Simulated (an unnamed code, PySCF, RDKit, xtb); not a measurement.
# InSi2H5S: from the formula to a structure, part 2 of 2

Given the formula InSi2H5S and nothing else, which arrangement of the atoms is the most stable in the gas at 298.15 K, and what are its properties?

xtb, the unnamed code and PySCF; isolated molecules. The steps go on from the part before.

### Step 11. c289a at MP2/def2-TZVPP

The input, input.yaml:

```yaml
crystal:
  periodic: [false, false, false]
  atoms:
    - {symbol: In, position_ang: [-1.152605, 3.416298, 0.416486]}
    - {symbol: S, position_ang: [0.383769, 1.779723, 1.670236]}
    - {symbol: Si, position_ang: [0.505162, -1.326309, -0.272430]}
    - {symbol: Si, position_ang: [1.071547, 0.948856, -0.173863]}
    - {symbol: H, position_ang: [1.094749, -2.049451, 0.892230]}
    - {symbol: H, position_ang: [-0.982341, -1.449901, -0.211707]}
    - {symbol: H, position_ang: [2.532475, 1.166429, -0.397690]}
    - {symbol: H, position_ang: [0.370362, 1.643488, -1.324225]}
    - {symbol: H, position_ang: [0.984734, -1.973611, -1.532547]}
basis:
  gaussian:
    orbitals: def2-TZVPP
correlation:
  method: mp2
  frozen_orbitals: {H: 0, In: 4, Si: 5, S: 5}
```

The run is started by

```bash
$ dft run input.yaml --threads 2 --pin off --max-ram 4350MiB --events-out events.jsonl --progress --plain --runs-dir runs
```

Standard output, shortened:

```text
Warning: RAYON_NUM_THREADS=2 ignored (pool sized by the plan → 2); use --threads N
Functional definition: HF
  name "HF"
[...]
1594 factors; integrals over basis functions are off by at most 1.0e-3 eV
[...]
mean field -31772.90590930 eV, -1167.6327557176 hartree, gradient 1.4e-6 eV, S^2 0.000000; 0 other end points of the search recorded, 0 dependent functions left out
19 core orbitals not correlated: weight in the atoms' cores, before any rotation towards them, 1.000 or more for the frozen orbitals, at most 0.000 for the correlated occupied ones
reference -31772.90590930 eV, -1167.6327557176 hartree; 16, 16 occupied and 211, 211 virtual orbitals, 1594 factors
second order -18.97300043 eV of doubles, -0.00000000 eV of singles
Total energy: -31791.87890973 eV, -1168.3300006231 hartree
```

Wall time 6.9 s (2 threads of Arm Neoverse V2, shared host); peak memory 0.64 GiB.

### Step 12. c246a at CCSD(T)/def2-SVP

The input, input.yaml:

```yaml
crystal:
  periodic: [false, false, false]
  atoms:
    - {symbol: In, position_ang: [-0.683440, -1.176700, -3.523857]}
    - {symbol: S, position_ang: [-0.419524, 0.803164, -1.896942]}
    - {symbol: Si, position_ang: [-0.527425, -0.131837, 0.021959]}
    - {symbol: Si, position_ang: [0.851906, -2.034636, -0.059259]}
    - {symbol: H, position_ang: [-0.065397, 0.807847, 1.085676]}
    - {symbol: H, position_ang: [-1.912381, -0.567346, 0.386944]}
    - {symbol: H, position_ang: [0.768475, -2.970286, 1.103023]}
    - {symbol: H, position_ang: [0.428743, -2.796417, -1.287868]}
    - {symbol: H, position_ang: [2.276626, -1.644587, -0.273635]}
basis:
  gaussian:
    orbitals: def2-SVP
correlation:
  method: ccsd_t
  frozen_orbitals: {H: 0, In: 4, Si: 5, S: 5}
```

The run is started by

```bash
$ dft run input.yaml --threads 2 --pin off --max-ram 4350MiB --events-out events.jsonl --progress --plain --runs-dir runs
```

Standard output, shortened:

```text
Warning: RAYON_NUM_THREADS=2 ignored (pool sized by the plan → 2); use --threads N
[... 2 set-up lines as earlier in the session ...]
[...]
1091 factors; integrals over basis functions are off by at most 1.1e-3 eV
[...]
mean field -31763.34667606 eV, -1167.2814603754 hartree, gradient 9.8e-6 eV, S^2 0.000000; 0 other end points of the search recorded, 0 dependent functions left out
19 core orbitals not correlated: weight in the atoms' cores, before any rotation towards them, 1.000 or more for the frozen orbitals, at most 0.000 for the correlated occupied ones
reference -31763.34667606 eV, -1167.2814603754 hartree; 16, 16 occupied and 70, 70 virtual orbitals, 1091 factors
second order -10.74515815 eV of doubles, -0.00000000 eV of singles
cycle   1  -11.93457148 eV  change    -1.2e0 eV  update   1.1e-1
[...]
cycle   9  -12.49252435 eV  change   -1.4e-5 eV  update   3.0e-5
perturbative correction -0.42094066 eV, -0.0154692839 hartree
Total energy: -31776.26014106 eV, -1167.7560214613 hartree
```

Wall time 6.9 s (2 threads of Arm Neoverse V2, shared host).

### Step 13. The ranking

Energies in kcal/mol from c289a; G adds the thermal terms to the CCSD(T)/def2-SVP + MP2/def2-TZVPP - MP2/def2-SVP energy.

| label | SMILES | spin | B3LYP-D3(BJ)/def2-SVP | HF/def2-SVP | MP2/def2-SVP | CCSD(T)/def2-SVP + MP2/def2-TZVPP - MP2/def2-SVP | G | share at equilibrium | T1 |
| --- | --- | --- | --- | --- | --- | --- | --- | --- | --- |
| c289a | [SiH3][SiH2][S][In] ‡ | singlet | 0.0 | 0.0 | 0.0 | 0.0 | 0.0 | 94.1 % | 0.013 |
| c246a | [SiH3][SiH2][S][In] ‡ | singlet | 0.4 | 1.3 | 1.6 | 1.5 | 1.6 | 5.9 % | 0.013 |
| c208a | [SiH3][S][SiH2][In] ‡ | singlet | 14.2 | 18.2 | 15.6 | 14.4 | 14.5 | < 0.1 % | 0.012 |

‡ marks the bonded skeleton alone, with all bonds drawn single: no Lewis structure was assigned that passes a check against the bond lengths.

Lowest found: c289a, `[SiH3][SiH2][S][In]` ‡, a singlet of point group C1. Bond lengths: In1–S2 2.571 Å, S2–Si4 2.136 Å, Si3–Si4 2.347 Å, Si3–H5 1.492 Å, Si3–H6 1.494 Å, Si4–H7 1.494 Å, Si4–H8 1.516 Å, Si3–H9 1.496 Å. Some angles: In1–S2–Si4 91.1°, S2–Si4–Si3 109.6°, S2–Si4–H7 112.8°, S2–Si4–H8 109.1°, Si3–Si4–H7 111.8°, Si3–Si4–H8 107.5°, Si4–Si3–H5 110.0°, Si4–Si3–H6 108.6°, Si4–Si3–H9 112.2°, H7–Si4–H8 105.8°.

```xyz
9

In   -1.1526    3.4163    0.4165
S     0.3838    1.7797    1.6702
Si    0.5052   -1.3263   -0.2724
Si    1.0715    0.9489   -0.1739
H     1.0947   -2.0495    0.8922
H    -0.9823   -1.4499   -0.2117
H     2.5325    1.1664   -0.3977
H     0.3704    1.6435   -1.3242
H     0.9847   -1.9736   -1.5325
```

‡ marks the bonded skeleton alone, with all bonds drawn single: no Lewis structure was assigned that passes a check against the bond lengths.

### Step 14. Density, orbitals and dipole (PBE0/def2-TZVPD)

The input, input.yaml:

```yaml
crystal:
  periodic: [false, false, false]
  atoms:
    - {symbol: In, position_ang: [-1.152605, 3.416298, 0.416486]}
    - {symbol: S, position_ang: [0.383769, 1.779723, 1.670236]}
    - {symbol: Si, position_ang: [0.505162, -1.326309, -0.272430]}
    - {symbol: Si, position_ang: [1.071547, 0.948856, -0.173863]}
    - {symbol: H, position_ang: [1.094749, -2.049451, 0.892230]}
    - {symbol: H, position_ang: [-0.982341, -1.449901, -0.211707]}
    - {symbol: H, position_ang: [2.532475, 1.166429, -0.397690]}
    - {symbol: H, position_ang: [0.370362, 1.643488, -1.324225]}
    - {symbol: H, position_ang: [0.984734, -1.973611, -1.532547]}
basis:
  gaussian:
    orbitals: def2-TZVPD
hamiltonian:
  xc: {name: PBE0}
output:
  forces: true
  orbitals: {seedname: orbitals}
```

The run is started by

```bash
$ dft run input.yaml --threads 2 --pin off --max-ram 4350MiB --events-out events.jsonl --progress --plain --runs-dir runs
```

Standard output, shortened:

```text
Warning: RAYON_NUM_THREADS=2 ignored (pool sized by the plan → 2); use --threads N
Functional definition: PBE0
  name "PBE0"
[...]
1675 factors; their error is unknown
[...]
mean field -31838.46954730 eV, -1170.0421749736 hartree, gradient 3.7e-5 eV, S^2 0.000000; 0 other end points of the search recorded, 0 dependent functions left out
[...]
reference -31838.46959909 eV, -1170.0421768767 hartree; 35, 35 occupied and 198, 198 virtual orbitals, 1675 factors
[...]
Atom 4 at     1.094749    -2.049451     0.892230 Å, force    -0.034487     0.039159    -0.074606 eV/Å
Atom 5 at    -0.982341    -1.449901    -0.211707 Å, force     0.094103    -0.001787    -0.006443 eV/Å
Atom 6 at     2.532475     1.166429    -0.397690 Å, force    -0.083012     0.006913     0.020269 eV/Å
Atom 7 at     0.370362     1.643488    -1.324225 Å, force     0.024561    -0.008790     0.061482 eV/Å
Atom 8 at     0.984734    -1.973611    -1.532547 Å, force    -0.028903     0.039408     0.079308 eV/Å
Dipole moment:    -0.365622     0.447800    -0.260088 e Å
```

Run time: 12 s. Hardware: 2 threads of Arm Neoverse V2, shared host; peak memory 0.81 GiB.

### Step 15. Frequencies after a tight-binding relaxation (GFN2-xTB)

The input, start.xyz:

```xyz
9
c289a
In    -1.152605     3.416298     0.416486
S      0.383769     1.779723     1.670236
Si     0.505162    -1.326309    -0.272430
Si     1.071547     0.948856    -0.173863
H      1.094749    -2.049451     0.892230
H     -0.982341    -1.449901    -0.211707
H      2.532475     1.166429    -0.397690
H      0.370362     1.643488    -1.324225
H      0.984734    -1.973611    -1.532547
```

The run is started by

```bash
$ xtb start.xyz --gfn 2 --ohess tight
```

Standard output, shortened:

```text
[...]
         ::                     SUMMARY                     ::
         :::::::::::::::::::::::::::::::::::::::::::::::::::::
         :: total energy             -10.549287493136 Eh    ::
         :: gradient norm              0.000156571992 Eh/a0 ::
         :: HOMO-LUMO gap              3.640547316030 eV    ::
         ::.................................................::
         :: SCC energy               -10.611438927930 Eh    ::
         :: -> isotropic ES            0.041524482995 Eh    ::
         :: -> anisotropic ES          0.005042908459 Eh    ::
         :: -> anisotropic XC          0.003839543869 Eh    ::
         :: -> dispersion             -0.008681360297 Eh    ::
         :: repulsion energy           0.062151434794 Eh    ::
         :: add. restraining           0.000000000000 Eh    ::
         :: total charge               0.000000000000 e     ::
         :::::::::::::::::::::::::::::::::::::::::::::::::::::
[...]
          | TOTAL ENERGY              -10.549287493137 Eh   |
          | TOTAL ENTHALPY            -10.498746159209 Eh   |
          | TOTAL FREE ENERGY         -10.544163446866 Eh   |
          | GRADIENT NORM               0.000156473144 Eh/α |
[...]
```

### Step 16. Electronic excitations (TD-PBE0/def2-SVPD)

An in-house driver calls PySCF's response routines at TD-PBE0/def2-SVPD; it has no typed input.

Standard output:

```text
coarse grid: 39592 points
cycle   1  E = -1164.5206832423  dE = -1.606e+01  |g| = 2.826e+00  |ddm| = 1.451e+01
cycle   2  E = -1079.7062344999  dE =  8.481e+01  |g| = 1.000e+01  |ddm| = 3.968e+01
cycle   3  E = -1167.3549377450  dE = -8.765e+01  |g| = 1.685e+00  |ddm| = 3.800e+01
cycle   4  E = -1168.8449977301  dE = -1.490e+00  |g| = 1.383e+00  |ddm| = 6.352e+00
cycle   5  E = -1169.6367164397  dE = -7.917e-01  |g| = 4.060e-01  |ddm| = 2.316e+00
cycle   6  E = -1169.6810207169  dE = -4.430e-02  |g| = 2.524e-01  |ddm| = 1.096e+00
cycle   7  E = -1169.7033129728  dE = -2.229e-02  |g| = 7.122e-02  |ddm| = 4.592e-01
cycle   8  E = -1169.7054398649  dE = -2.127e-03  |g| = 2.528e-02  |ddm| = 1.389e-01
cycle   9  E = -1169.7057567569  dE = -3.169e-04  |g| = 4.981e-03  |ddm| = 5.381e-02
cycle  10  E = -1169.7057694419  dE = -1.269e-05  |g| = 1.002e-03  |ddm| = 1.516e-02
cycle  11  E = -1169.7057698575  dE = -4.156e-07  |g| = 2.483e-04  |ddm| = 2.457e-03
final grid: 76504 points
cycle  12  E = -1169.7057555449  dE = -6.575e-09  |g| = 3.209e-04  |ddm| = 3.017e-03
cycle  13  E = -1169.7057554952  dE =  4.973e-08  |g| = 4.827e-04  |ddm| = 1.527e-03
cycle  14  E = -1169.7057555891  dE = -9.390e-08  |g| = 3.613e-05  |ddm| = 8.560e-04
cycle  15  E = -1169.7057555896  dE = -4.593e-10  |g| = 6.181e-06  |ddm| = 7.568e-05
converged SCF energy = -1169.7057555896

Static polarisability (au): isotropic 129.786, principal 106.127 113.016 170.214

Singlet excitations
state   eV       nm        f      main configurations
  1   3.7655    329.3   0.00650   H->L 0.74, H-1->L 0.17
  2   3.8029    326.0   0.03592   H->L+1 0.80, H-1->L+1 0.10, H->L 0.08
  3   3.8913    318.6   0.02796   H-1->L 0.79, H->L 0.16
  4   4.0367    307.1   0.02482   H-1->L+1 0.83, H->L+1 0.09
  5   5.1581    240.4   0.04063   H->L+2 0.56, H-1->L+2 0.38
  6   5.4432    227.8   0.19920   H-1->L+2 0.51, H->L+2 0.26, H-2->L 0.10
  7   5.6959    217.7   0.01193   H->L+3 0.27, H-1->L+3 0.27, H-2->L+1 0.17
  8   5.7157    216.9   0.00558   H-2->L+1 0.58, H->L+3 0.20, H-3->L+1 0.12

Triplet excitations (Tamm-Dancoff, eV): 3.0440 3.0679 3.5292
```

The roots found:

```csv
excited state,energy (eV),strength
1,3.765,0.0065
2,3.803,0.0359
3,3.891,0.0280
4,4.037,0.0248
5,5.158,0.0406
6,5.443,0.1992
7,5.696,0.0119
8,5.716,0.0056
```

### Step 17. The cation at the same geometry (PBE0/def2-TZVPD)

Edit input.yaml of step 14 so:

```diff
@@ -15,6 +15,7 @@
     orbitals: def2-TZVPD
+total_charge: 1
+magnetization:
+  spin_polarized: true
+  initial_magnetization: 1
 hamiltonian:
-  xc: {name: PBE0}
-output:
-  forces: true
-  orbitals: {seedname: orbitals}
+  xc: pbe0
```

The run is started by

```bash
$ dft run input.yaml --threads 2 --pin off --max-ram 4350MiB --events-out events.jsonl --progress --plain --runs-dir runs
```

Standard output, shortened:

```text
Warning: RAYON_NUM_THREADS=2 ignored (pool sized by the plan → 2); use --threads N
[... 2 set-up lines as earlier in the session ...]
[...]
1675 factors; their error is unknown
[...]
mean field -31830.16308104 eV, -1169.7369179688 hartree, gradient 9.9e-6 eV, S^2 0.760004; 2 other end points of the search recorded, 0 dependent functions left out
reference -31830.16312811 eV, -1169.7369196985 hartree; 35, 34 occupied and 198, 199 virtual orbitals, 1675 factors
Total energy: -31830.16312811 eV, -1169.7369196985 hartree
```

It took 47 s on 2 threads of Arm Neoverse V2, shared host; peak memory 1.4 GiB.

Difference from the parent: 8.31 eV.

### Step 18. The anion at the same geometry (PBE0/def2-TZVPD)

Edit input.yaml of step 17 so:

```diff
@@ -15,3 +15,3 @@
     orbitals: def2-TZVPD
-total_charge: 1
+total_charge: -1
 magnetization:
@@ -21 +21,3 @@
   xc: pbe0
+scf:
+  lower_state_search: "off"
```

The run is started by

```bash
$ dft run input.yaml --threads 2 --pin off --max-ram 4350MiB --events-out events.jsonl --progress --plain --runs-dir runs
```

Standard output, shortened:

```text
Warning: RAYON_NUM_THREADS=2 ignored (pool sized by the plan → 2); use --threads N
[... 2 set-up lines as earlier in the session ...]
[...]
1675 factors; their error is unknown
[...]
mean field -31838.94935094 eV, -1170.0598074320 hartree, gradient 1.2e-6 eV, S^2 0.754019; 0 other end points of the search recorded, 0 dependent functions left out
reference -31838.94940402 eV, -1170.0598093829 hartree; 36, 35 occupied and 197, 198 virtual orbitals, 1675 factors
Total energy: -31838.94940402 eV, -1170.0598093829 hartree
Checks for a lower state left out: stability, starts, cluster_reference, orbital_swaps, neighbouring_geometries, increment
```

It took 21 s on 2 threads of Arm Neoverse V2, shared host; peak memory 1 GiB.

Parent less the species with the added electron: 0.48 eV.

### Step 19. The triplet at the same geometry (PBE0/def2-TZVPD)

Edit input.yaml of step 18 so:

```diff
@@ -15,9 +15,6 @@
     orbitals: def2-TZVPD
-total_charge: -1
 magnetization:
   spin_polarized: true
-  initial_magnetization: 1
+  initial_magnetization: 2
 hamiltonian:
   xc: pbe0
-scf:
-  lower_state_search: "off"
```

The run is started by

```bash
$ dft run input.yaml --threads 2 --pin off --max-ram 4350MiB --events-out events.jsonl --progress --plain --runs-dir runs
```

Standard output, shortened:

```text
Warning: RAYON_NUM_THREADS=2 ignored (pool sized by the plan → 2); use --threads N
[... 2 set-up lines as earlier in the session ...]
[...]
1675 factors; their error is unknown
[...]
mean field -31835.44620276 eV, -1169.9310691109 hartree, gradient 5.1e-6 eV, S^2 2.009553; 5 other end points of the search recorded, 0 dependent functions left out
reference -31835.44625424 eV, -1169.9310710027 hartree; 36, 34 occupied and 197, 199 virtual orbitals, 1675 factors
Total energy: -31835.44625424 eV, -1169.9310710027 hartree
```

Wall time 68 s (2 threads of Arm Neoverse V2, shared host); peak memory 1.5 GiB.

It lies 3.02 eV above the singlet.

### Step 20. Outcome

This closing draws on all 2 parts.

```
                                                        quantity                                                                               value
                                          lowest structure found                                                  [SiH3][SiH2][S][In] ‡, singlet, C1
                                                   next finalist                            [SiH3][SiH2][S][In] ‡, singlet, 1.6 kcal/mol higher in G
                       share at equilibrium, among the finalists                                                                              94.1 %
                                                          funnel  69 starts, 45 minima at GFN2-xTB, 7 screening runs, 1 rescued, 4 relaxed, 3 ranked
harmonic wavenumbers, lowest and highest (B3LYP-D3(BJ)/def2-SVP)                                                                    34 and 2224 cm⁻¹
                             rotational constants, same geometry                                                       0.1349, 0.02121, 0.02004 cm⁻¹
                                 dipole moment (PBE0/def2-TZVPD)                                                                              3.04 D
                                   HOMO energy (PBE0/def2-TZVPD)                                                                            -6.66 eV
                                   LUMO energy (PBE0/def2-TZVPD)                                                                            -1.87 eV
                                 HOMO–LUMO gap (PBE0/def2-TZVPD)                                                                             4.79 eV
                           lowest excitation (TD-PBE0/def2-SVPD)                                                                 3.77 eV (f = 0.006)
                    strongest of the states computed, same level                                                                 5.44 eV (f = 0.199)
             lowest triplet excitation, same level, Tamm-Dancoff                                                                             3.04 eV
                                      vertical ionisation energy                                                                             8.31 eV
                                      vertical electron affinity                                                                             0.48 eV
                                   vertical triplet less singlet                                                                            +3.02 eV
```

**Reading.** The lowest structure found is `[SiH3][SiH2][S][In]` ‡. The next finalist is drawn with the same bonds. B3LYP-D3(BJ)/def2-SVP, HF/def2-SVP and MP2/def2-SVP already put its bonding pattern lowest among the structures in one piece. Spin-orbit coupling, which matters for elements this heavy, is left out. 3 minima inside the window were never screened. Lowest found is not proven lowest: the search is finite, and each finalist counts with one conformer. Patterns outside the rules of the enumeration were met only by chance.

‡ marks the bonded skeleton alone, with all bonds drawn single: no Lewis structure was assigned that passes a check against the bond lengths.
